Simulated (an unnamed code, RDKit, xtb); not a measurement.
# Isomers of CH6FNOSi2, a sample narrowed down, part 2 of 2

A sample of isomers of CH6FNOSi2 is drawn. Aim: find which of them has the lowest free energy at 298.15 K, then its properties. The sample is small against all isomers, and the most stable one of this formula need not be in it.

xtb, the unnamed code and PySCF; isolated molecules.

## 6. Ranking at PBE-D3(BJ)/def2-SVP

| label | spin | r2SCAN-D4/def2-SVP (kcal/mol) | PBE-D3(BJ)/def2-SVP, relaxed (kcal/mol) | time |
| --- | --- | --- | --- | --- |
| c947a | singlet | 0.0 | 0.0 | 47 s |
| c897b | singlet | 15.0 | 15.3 | 41 s |
| c897bt | triplet | 77.8 | 66.2 | 6.9 min |

c947a: Bond lengths: C1–N3 1.369 Å, C1–O4 1.235 Å, N3–Si5 1.787 Å, F2–Si6 1.652 Å, N3–Si6 1.805 Å, C1–H7 1.122 Å, Si5–H8 1.498 Å, Si5–H9 1.502 Å, Si5–H10 1.498 Å, Si6–H11 1.491 Å, Si6–H12 1.491 Å. Some angles: C1–N3–Si5 127.7°, C1–N3–Si6 105.7°, Si5–N3–Si6 126.6°, N3–C1–O4 119.4°, F2–Si6–N3 99.9°, N3–C1–H7 117.6°, O4–C1–H7 123.0°, N3–Si5–H8 110.1°, N3–Si5–H9 105.6°, N3–Si5–H10 110.1°.

c897b: Bond lengths: C1–O4 1.228 Å, C1–Si5 1.934 Å, N3–Si5 1.729 Å, F2–Si6 1.655 Å, N3–Si6 1.769 Å, C1–H7 1.130 Å, Si5–H8 1.509 Å, Si5–H9 1.509 Å, N3–H10 1.026 Å, Si6–H11 1.497 Å, Si6–H12 1.497 Å. Some angles: O4–C1–Si5 116.7°, C1–Si5–N3 98.1°, Si5–N3–Si6 130.4°, F2–Si6–N3 99.1°, O4–C1–H7 118.8°, Si5–C1–H7 124.5°, C1–Si5–H8 109.4°, C1–Si5–H9 109.4°, N3–Si5–H8 116.1°, N3–Si5–H9 116.1°.

c897bt: Bond lengths: C1–O4 1.267 Å, C1–Si5 1.901 Å, N3–Si5 1.764 Å, F2–Si6 1.641 Å, N3–Si6 1.742 Å, C1–H7 1.120 Å, Si5–H8 1.500 Å, Si5–H9 1.499 Å, N3–H10 1.027 Å, Si6–H11 1.496 Å, Si6–H12 1.497 Å. Some angles: O4–C1–Si5 123.4°, C1–Si5–N3 118.9°, Si5–N3–Si6 127.2°, F2–Si6–N3 111.5°, O4–C1–H7 121.1°, Si5–C1–H7 113.1°, C1–Si5–H8 106.4°, C1–Si5–H9 102.6°, N3–Si5–H8 106.0°, N3–Si5–H9 107.6°.

## 7. Are they minima? Harmonic frequencies

The lowest few in one piece go on as finalists. In this search the thermal terms come from GFN2-xTB at its own nearest minimum. The first, c947a:

Input file start.xyz:

```xyz
12
c947a
C     -0.434899    -0.163122     1.171892
F     -1.235041     0.537191    -2.514496
N     -0.454067    -0.419952    -0.172931
O     -0.940638     0.879633     1.598092
Si     0.207007    -1.846710    -1.022709
Si    -1.292072     0.990022    -0.927029
H      0.047852    -0.924725     1.839010
H      1.268022    -1.423973    -1.992582
H      0.795768    -2.718840     0.048566
H     -0.888762    -2.572473    -1.742209
H     -0.508763     2.253021    -0.805215
H     -2.731938     1.069527    -0.547502
```

On the command line:

```bash
$ xtb start.xyz --gfn 2 --ohess tight
```

Log:

```text
* xtb version 6.7.1
   ID    Z sym.   atoms
    1    6 C      1
    2    9 F      2
    3    7 N      3
    4    8 O      4
    5   14 Si     5, 6
    6    1 H      7-12

           -------------------------------------------------
          |                Calculation Setup                |
           -------------------------------------------------

          program call               : xtb start.xyz --gfn 2 --ohess tight
          coordinate file            : start.xyz
          omp threads                :                     2

           -------------------------------------------------
          |                 G F N 2 - x T B                 |
           -------------------------------------------------

      * Hamiltonian:
        H0-scaling (s, p, d)           1.850000    2.230000    2.230000
        zeta-weighting                 0.500000
      * Dispersion:
        s8                             2.700000
        a1                             0.520000
        a2                             5.000000
        s9                             5.000000
      * Repulsion:
        kExp                           1.500000    1.000000
        rExp                           1.000000
      * Coulomb:
        alpha                          2.000000
        third order                    shell-resolved
        anisotropic                    true
        a3                             3.000000
        a5                             4.000000
        cn-shift                       1.200000
        cn-exp                         4.000000
        max-rad                        5.000000

          ...................................................
          :                      SETUP                      :
          :.................................................:
          :  # basis functions                  42          :
          :  # atomic orbitals                  40          :
          :  # shells                           20          :
          :  # electrons                        36          :
          :  max. iterations                   250          :
          :  Hamiltonian                  GFN2-xTB          :
          :  restarted?                      false          :
          :  GBSA solvation                  false          :
          :  PC potential                    false          :
          :  electronic temp.          300.0000000     K    :
          :  accuracy                    1.0000000          :
          :  -> integral cutoff          0.2500000E+02      :
          :  -> integral neglect         0.1000000E-07      :
          :  -> SCF convergence          0.1000000E-05 Eh   :
          :  -> wf. convergence          0.1000000E-03 e    :
          :  Broyden damping             0.4000000          :
          :  net charge                          0          :
          :  unpaired electrons                  0          :
          ...................................................

[... 7 lines left out ...]
   *** convergence criteria satisfied after 13 iterations ***
[... 28 lines left out ...]
         :: total energy             -20.506301819617 Eh    ::
[... 39 lines left out ...]
          :   energy convergence         0.1000000E-05 Eh   :
          :   grad. convergence          0.8000000E-03 Eh/α :
[... 26 lines left out ...]
 * total energy  :   -20.5063018 Eh     change       -0.4855529E-09 Eh
[... 16 lines left out ...]
 * total energy  :   -20.5131176 Eh     change       -0.6815759E-02 Eh
[... 16 lines left out ...]
 * total energy  :   -20.5143702 Eh     change       -0.1252642E-02 Eh
[... 16 lines left out ...]
 * total energy  :   -20.5144846 Eh     change       -0.1144141E-03 Eh
[... 16 lines left out ...]
 * total energy  :   -20.5145273 Eh     change       -0.4269162E-04 Eh
[... 16 lines left out ...]
 * total energy  :   -20.5145420 Eh     change       -0.1470310E-04 Eh
[... 18 lines left out ...]
 * total energy  :   -20.5145448 Eh     change       -0.2751005E-05 Eh
[... 17 lines left out ...]
 * total energy  :   -20.5145524 Eh     change       -0.7618172E-05 Eh
[... 17 lines left out ...]
 * total energy  :   -20.5145549 Eh     change       -0.2479973E-05 Eh
[... 18 lines left out ...]
 * total energy  :   -20.5145559 Eh     change       -0.9842622E-06 Eh
[... 4 lines left out ...]
   *** GEOMETRY OPTIMIZATION CONVERGED AFTER 10 ITERATIONS ***
[... 2 lines left out ...]
 total energy gain   :        -0.0082540 Eh       -5.1795 kcal/mol
[... 15 lines left out ...]
 final structure:
[... 41 lines left out ...]
          |                Final Singlepoint                |
[... 18 lines left out ...]
          :  -> SCF convergence          0.1000000E-05 Eh   :
          :  -> wf. convergence          0.1000000E-03 e    :
[... 10 lines left out ...]
   *** convergence criteria satisfied after 3 iterations ***
[... 28 lines left out ...]
         :: total energy             -20.514555863335 Eh    ::
[... 87 lines left out ...]
molecular dipole:
[... 86 lines left out ...]
          :  # imaginary freq.                       0      :
[... 9 lines left out ...]
    mode    ω/cm⁻¹     T·S(HO)/kcal·mol⁻¹    T·S(FR)/kcal·mol⁻¹   T·S(vib)
   ------------------------------------------------------------------------
       1     71.13    -1.22894 ( 80.37%)    -0.95188 ( 19.63%)    -1.17456
       2    120.78    -0.92066 ( 97.15%)    -0.79514 (  2.85%)    -0.91708
       3    120.95    -0.91985 ( 97.16%)    -0.79472 (  2.84%)    -0.91630
       4    156.71    -0.77193 ( 98.97%)    -0.71801 (  1.03%)    -0.77138
       5    175.11    -0.70958 ( 99.34%)    -0.68514 (  0.66%)    -0.70942
       6    266.56    -0.48253 ( 99.88%)    -0.56070 (  0.12%)    -0.48262
   ------------------------------------------------------------------------

   temp. (K)  partition function   enthalpy   heat capacity  entropy
                                   cal/mol     cal/K/mol   cal/K/mol   J/K/mol
 298.15  VIB   180.                 3734.944     24.511     22.639
         ROT  0.315E+06              888.752      2.981     28.142
         INT  0.567E+08             4623.696     27.492     50.780
         TR   0.132E+28             1481.254      4.968     40.322
         TOT                        6104.9503    32.4604    91.1029   381.1746

       T/K    H(0)-H(T)+PV         H(T)/Eh          T*S/Eh         G(T)/Eh
   ------------------------------------------------------------------------
    298.15    0.972886E-02    0.786781E-01    0.432859E-01    0.353922E-01
   ------------------------------------------------------------------------

         :::::::::::::::::::::::::::::::::::::::::::::::::::::
         ::                  THERMODYNAMIC                  ::
         :::::::::::::::::::::::::::::::::::::::::::::::::::::
         :: total free energy         -20.479163667934 Eh   ::
         ::.................................................::
         :: total energy              -20.514555863335 Eh   ::
         :: zero point energy           0.068949267506 Eh   ::
         :: G(RRHO) w/o ZPVE           -0.033557072105 Eh   ::
         :: G(RRHO) contrib.            0.035392195401 Eh   ::
         :::::::::::::::::::::::::::::::::::::::::::::::::::::

optimized geometry written to: xtbopt.xyz

           -------------------------------------------------
          | TOTAL ENERGY              -20.514555863335 Eh   |
          | TOTAL ENTHALPY            -20.435877738200 Eh   |
          | TOTAL FREE ENERGY         -20.479163667934 Eh   |
          | GRADIENT NORM               0.000209199271 Eh/α |
          | HOMO-LUMO GAP               4.886444771074 eV   |
           -------------------------------------------------

------------------------------------------------------------------------
------------------------------------------------------------------------
 total:
```

## 8. Thermal terms of the finalists

As xtb prints them, at 298.15 K, with its own treatment of low modes:

| label | SMILES | spin | lowest mode (cm⁻¹) | zero-point (kcal/mol) | G − E (kcal/mol) |
| --- | --- | --- | --- | --- | --- |
| c947a | O=CN([SiH3])[SiH2]F | singlet | 71 | 43.3 | 22.2 |
| c897b | O=C[SiH2]N[SiH2]F | singlet | 77 | 43.9 | 23.1 |
| c897bt | O=C[SiH2]N[SiH2]F | triplet | 18 | 42.1 | 20.2 |

## 9. Last filter: a higher level

Each finalist gets a single point at CCSD(T)/def2-SVP + MP2/def2-TZVPP - MP2/def2-SVP.

c947a, CCSD(T)/def2-SVP:

Input file input.yaml:

```yaml
crystal:
  periodic: [false, false, false]
  atoms:
    - {symbol: C, position_ang: [-0.434899, -0.163122, 1.171892]}
    - {symbol: F, position_ang: [-1.235041, 0.537191, -2.514496]}
    - {symbol: "N", position_ang: [-0.454067, -0.419952, -0.172931]}
    - {symbol: O, position_ang: [-0.940638, 0.879633, 1.598092]}
    - {symbol: Si, position_ang: [0.207007, -1.846710, -1.022709]}
    - {symbol: Si, position_ang: [-1.292072, 0.990022, -0.927029]}
    - {symbol: H, position_ang: [0.047852, -0.924725, 1.839010]}
    - {symbol: H, position_ang: [1.268022, -1.423973, -1.992582]}
    - {symbol: H, position_ang: [0.795768, -2.718840, 0.048566]}
    - {symbol: H, position_ang: [-0.888762, -2.572473, -1.742209]}
    - {symbol: H, position_ang: [-0.508763, 2.253021, -0.805215]}
    - {symbol: H, position_ang: [-2.731938, 1.069527, -0.547502]}
basis:
  gaussian:
    orbitals: def2-SVP
correlation:
  method: ccsd_t
  frozen_orbitals: {Si: 5, C: 1, O: 1, F: 1, H: 0, "N": 1}
```

On the command line:

```bash
$ dft run input.yaml --threads 2 --pin off --max-ram 5220MiB --events-out events.jsonl --progress --plain --runs-dir runs
```

Log:

```text
Warning: RAYON_NUM_THREADS=2 ignored (pool sized by the plan → 2); use --threads N
Functional definition: HF
  name "HF"
  exchange = exact_x
  correlation = 0
1183 factors; integrals over basis functions are off by at most 1.2e-3 eV
mean field evaluation 1: about -23062.5122 eV, gradient 4.4e1 eV
mean field evaluation 2: about -23062.5686 eV, gradient 4.4e1 eV
mean field evaluation 4: about -23066.9014 eV, gradient 4.5e0 eV
mean field evaluation 8: about -23066.9801 eV, gradient 4.2e-1 eV
mean field evaluation 16: about -23066.8342 eV, gradient 4.5e0 eV
mean field -23066.98200630 eV, -847.6959533696 hartree, gradient 9.2e-6 eV, S^2 0.000000; 0 other end points of the search recorded, 0 dependent functions left out
14 core orbitals not correlated: weight in the atoms' cores, before any rotation towards them, 1.000 or more for the frozen orbitals, at most 0.000 for the correlated occupied ones
reference -23066.98200630 eV, -847.6959533696 hartree; 18, 18 occupied and 90, 90 virtual orbitals, 1183 factors
second order -23.33664924 eV of doubles, -0.00000000 eV of singles
cycle   1  -23.74800469 eV  change   -4.1e-1 eV  update   1.4e-1
cycle   2  -24.46656820 eV  change   -7.2e-1 eV  update   4.1e-2
cycle   3  -24.66654814 eV  change   -2.0e-1 eV  update   2.3e-2
cycle   4  -24.65658333 eV  change    1.0e-2 eV  update   5.5e-3
cycle   5  -24.65204580 eV  change    4.5e-3 eV  update   2.5e-3
cycle   6  -24.65287059 eV  change   -8.2e-4 eV  update   6.9e-4
cycle   7  -24.65270340 eV  change    1.7e-4 eV  update   2.5e-4
cycle   8  -24.65255377 eV  change    1.5e-4 eV  update   7.8e-5
cycle   9  -24.65256413 eV  change   -1.0e-5 eV  update   2.9e-5
perturbative correction -0.69705266 eV, -0.0256162127 hartree
Total energy: -23092.33162309 eV, -848.6275346041 hartree
```

Run time: 42 s. Hardware: 2 threads of AMD EPYC (Zen 3), shared host; peak memory 0.7 GiB.

## 10. c947a at MP2/def2-TZVPP

Input file input.yaml:

```yaml
basis:
  gaussian: {orbitals: def2-TZVPP}
crystal:
  periodic: [false, false, false]
  atoms:
    - symbol: C
      position_ang: [-0.434899, -0.163122, 1.171892]
    - symbol: F
      position_ang: [-1.235041, 0.537191, -2.514496]
    - symbol: N
      position_ang: [-0.454067, -0.419952, -0.172931]
    - symbol: O
      position_ang: [-0.940638, 0.879633, 1.598092]
    - symbol: Si
      position_ang: [0.207007, -1.846710, -1.022709]
    - symbol: Si
      position_ang: [-1.292072, 0.990022, -0.927029]
    - symbol: H
      position_ang: [0.047852, -0.924725, 1.839010]
    - symbol: H
      position_ang: [1.268022, -1.423973, -1.992582]
    - symbol: H
      position_ang: [0.795768, -2.718840, 0.048566]
    - symbol: H
      position_ang: [-0.888762, -2.572473, -1.742209]
    - symbol: H
      position_ang: [-0.508763, 2.253021, -0.805215]
    - symbol: H
      position_ang: [-2.731938, 1.069527, -0.547502]
correlation: {method: mp2, frozen_orbitals: {Si: 5, C: 1, O: 1, F: 1, H: 0, "N": 1}}
```

On the command line:

```bash
$ dft run input.yaml --threads 2 --pin off --max-ram 5220MiB --events-out events.jsonl --progress --plain --runs-dir runs
```

Log:

```text
Warning: RAYON_NUM_THREADS=2 ignored (pool sized by the plan → 2); use --threads N
Functional definition: HF
  name "HF"
  exchange = exact_x
  correlation = 0
1743 factors; integrals over basis functions are off by at most 8.0e-4 eV
mean field evaluation 1: about -23076.2570 eV, gradient 4.8e1 eV
mean field evaluation 2: about -23076.6015 eV, gradient 4.9e1 eV
mean field evaluation 4: about -23081.5962 eV, gradient 4.9e0 eV
mean field evaluation 8: about -23081.6972 eV, gradient 5.9e-1 eV
mean field evaluation 16: about -23081.6993 eV, gradient 8.6e-6 eV
mean field -23081.69926454 eV, -848.2368026340 hartree, gradient 8.6e-6 eV, S^2 0.000000; 0 other end points of the search recorded, 0 dependent functions left out
14 core orbitals not correlated: weight in the atoms' cores, before any rotation towards them, 1.000 or more for the frozen orbitals, at most 0.000 for the correlated occupied ones
reference -23081.69926454 eV, -848.2368026340 hartree; 18, 18 occupied and 260, 260 virtual orbitals, 1743 factors
second order -29.68650982 eV of doubles, -0.00000000 eV of singles
Total energy: -23111.38577436 eV, -849.3277617478 hartree
```

It took 24 s on 2 threads of AMD EPYC (Zen 3), shared host; peak memory 0.84 GiB.

## 11. c897b at CCSD(T)/def2-SVP

Input file input.yaml:

```yaml
crystal:
  periodic: [false, false, false]
  atoms:
    - {symbol: C, position_ang: [-0.547840, -1.568453, 1.391521]}
    - {symbol: F, position_ang: [-0.294998, 2.643258, -0.856356]}
    - {symbol: "N", position_ang: [0.093699, 0.068318, -0.749386]}
    - {symbol: O, position_ang: [-0.910752, -0.470536, 1.806016]}
    - {symbol: Si, position_ang: [0.220291, -1.616563, -0.382427]}
    - {symbol: Si, position_ang: [-0.545706, 1.406582, 0.215178]}
    - {symbol: H, position_ang: [-0.680145, -2.472078, 2.056379]}
    - {symbol: H, position_ang: [1.619593, -2.175876, -0.308252]}
    - {symbol: H, position_ang: [-0.586640, -2.547546, -1.253370]}
    - {symbol: H, position_ang: [0.425841, 0.408623, -1.658149]}
    - {symbol: H, position_ang: [-2.026113, 1.395319, 0.434667]}
    - {symbol: H, position_ang: [0.264012, 1.781896, 1.416592]}
basis:
  gaussian: {orbitals: def2-SVP}
correlation: {method: ccsd_t, frozen_orbitals: {Si: 5, C: 1, O: 1, F: 1, H: 0, "N": 1}}
```

On the command line:

```bash
$ dft run input.yaml --threads 2 --pin off --max-ram 5220MiB --events-out events.jsonl --progress --plain --runs-dir runs
```

Log:

```text
Warning: RAYON_NUM_THREADS=2 ignored (pool sized by the plan → 2); use --threads N
Functional definition: HF
  name "HF"
  exchange = exact_x
  correlation = 0
1186 factors; integrals over basis functions are off by at most 1.2e-3 eV
mean field evaluation 1: about -23061.5664 eV, gradient 4.6e1 eV
mean field evaluation 2: about -23061.5699 eV, gradient 4.6e1 eV
mean field evaluation 4: about -23066.2552 eV, gradient 4.6e0 eV
mean field evaluation 8: about -23066.3321 eV, gradient 4.3e-1 eV
mean field evaluation 16: about -23066.2499 eV, gradient 4.6e0 eV
mean field -23066.33395360 eV, -847.6721378721 hartree, gradient 1.5e-6 eV, S^2 0.000000; 0 other end points of the search recorded, 0 dependent functions left out
14 core orbitals not correlated: weight in the atoms' cores, before any rotation towards them, 1.000 or more for the frozen orbitals, at most 0.000 for the correlated occupied ones
reference -23066.33395360 eV, -847.6721378721 hartree; 18, 18 occupied and 90, 90 virtual orbitals, 1186 factors
second order -23.31615973 eV of doubles, -0.00000000 eV of singles
cycle   1  -23.82050405 eV  change   -5.0e-1 eV  update   1.3e-1
cycle   2  -24.50655717 eV  change   -6.9e-1 eV  update   3.9e-2
cycle   3  -24.70194845 eV  change   -2.0e-1 eV  update   2.2e-2
cycle   4  -24.69271109 eV  change    9.2e-3 eV  update   5.3e-3
cycle   5  -24.69067987 eV  change    2.0e-3 eV  update   2.3e-3
cycle   6  -24.69162404 eV  change   -9.4e-4 eV  update   7.0e-4
cycle   7  -24.69140146 eV  change    2.2e-4 eV  update   2.8e-4
cycle   8  -24.69127667 eV  change    1.2e-4 eV  update   8.8e-5
cycle   9  -24.69129157 eV  change   -1.5e-5 eV  update   4.3e-5
perturbative correction -0.67302969 eV, -0.0247333849 hartree
Total energy: -23091.69827486 eV, -848.6042594857 hartree
```

Run time: 42 s. Hardware: 2 threads of AMD EPYC (Zen 3), shared host; peak memory 0.7 GiB.

## 12. Putting it together

Energies in kcal/mol from c947a; G adds the thermal terms to the CCSD(T)/def2-SVP + MP2/def2-TZVPP - MP2/def2-SVP energy. The columns left of the relaxed level are at the tight-binding geometries.

| label | SMILES | spin | r2SCAN-D4/def2-SVP | PBE-D3(BJ)/def2-SVP | HF/def2-SVP | MP2/def2-SVP | CCSD(T)/def2-SVP + MP2/def2-TZVPP - MP2/def2-SVP | G | share at equilibrium | T1 |
| --- | --- | --- | --- | --- | --- | --- | --- | --- | --- | --- |
| c947a | O=CN([SiH3])[SiH2]F | singlet | 0.0 | 0.0 | 0.0 | 0.0 | 0.0 | 0.0 | 100.0 % | 0.016 |
| c897b | O=C[SiH2]N[SiH2]F | singlet | 15.0 | 15.3 | 14.9 | 15.4 | 10.4 | 11.3 | < 0.1 % | 0.015 |
| c897bt | O=C[SiH2]N[SiH2]F | triplet | 77.8 | 66.2 | 52.5 | 85.0 | 70.5 | 68.5 | < 0.1 % | 0.026 |

Lowest found: c947a, `O=CN([SiH3])[SiH2]F`, a singlet. Bond lengths: C1–N3 1.369 Å, C1–O4 1.235 Å, N3–Si5 1.787 Å, F2–Si6 1.652 Å, N3–Si6 1.805 Å, C1–H7 1.122 Å, Si5–H8 1.498 Å, Si5–H9 1.502 Å, Si5–H10 1.498 Å, Si6–H11 1.491 Å, Si6–H12 1.491 Å. Some angles: C1–N3–Si5 127.7°, C1–N3–Si6 105.7°, Si5–N3–Si6 126.6°, N3–C1–O4 119.4°, F2–Si6–N3 99.9°, N3–C1–H7 117.6°, O4–C1–H7 123.0°, N3–Si5–H8 110.1°, N3–Si5–H9 105.6°, N3–Si5–H10 110.1°.

```xyz
12

C    -0.4349   -0.1631    1.1719
F    -1.2350    0.5372   -2.5145
N    -0.4541   -0.4200   -0.1729
O    -0.9406    0.8796    1.5981
Si    0.2070   -1.8467   -1.0227
Si   -1.2921    0.9900   -0.9270
H     0.0479   -0.9247    1.8390
H     1.2680   -1.4240   -1.9926
H     0.7958   -2.7188    0.0486
H    -0.8888   -2.5725   -1.7422
H    -0.5088    2.2530   -0.8052
H    -2.7319    1.0695   -0.5475
```

## 13. Summary of results

This closing draws on all 2 parts.

```
                                 quantity                                                                   value
                   lowest structure found                                            O=CN([SiH3])[SiH2]F, singlet
                            next finalist                   O=C[SiH2]N[SiH2]F, singlet, 11.3 kcal/mol higher in G
share at equilibrium, among the finalists                                                                 100.0 %
                                   funnel  11 starts, 9 minima at GFN2-xTB, 6 screening runs, 3 relaxed, 3 ranked
```

The lowest structure found is `O=CN([SiH3])[SiH2]F`. Among the finalists first place is clear (11.3 kcal/mol); structures outside the list aren't covered. r2SCAN-D4/def2-SVP, PBE-D3(BJ)/def2-SVP, HF/def2-SVP and MP2/def2-SVP already put its bonding pattern lowest among the structures in one piece. 2 minima inside the window were never screened. The search is not exhaustive (a finite list of starts, one conformer a finalist), so a lower isomer can't be ruled out. Only 3 drawn patterns were tried, so whole families of isomers are missing, and the result ranks this sample alone. The lowest isomer need not be the one that is made and kept in a bottle, which depends on barriers.
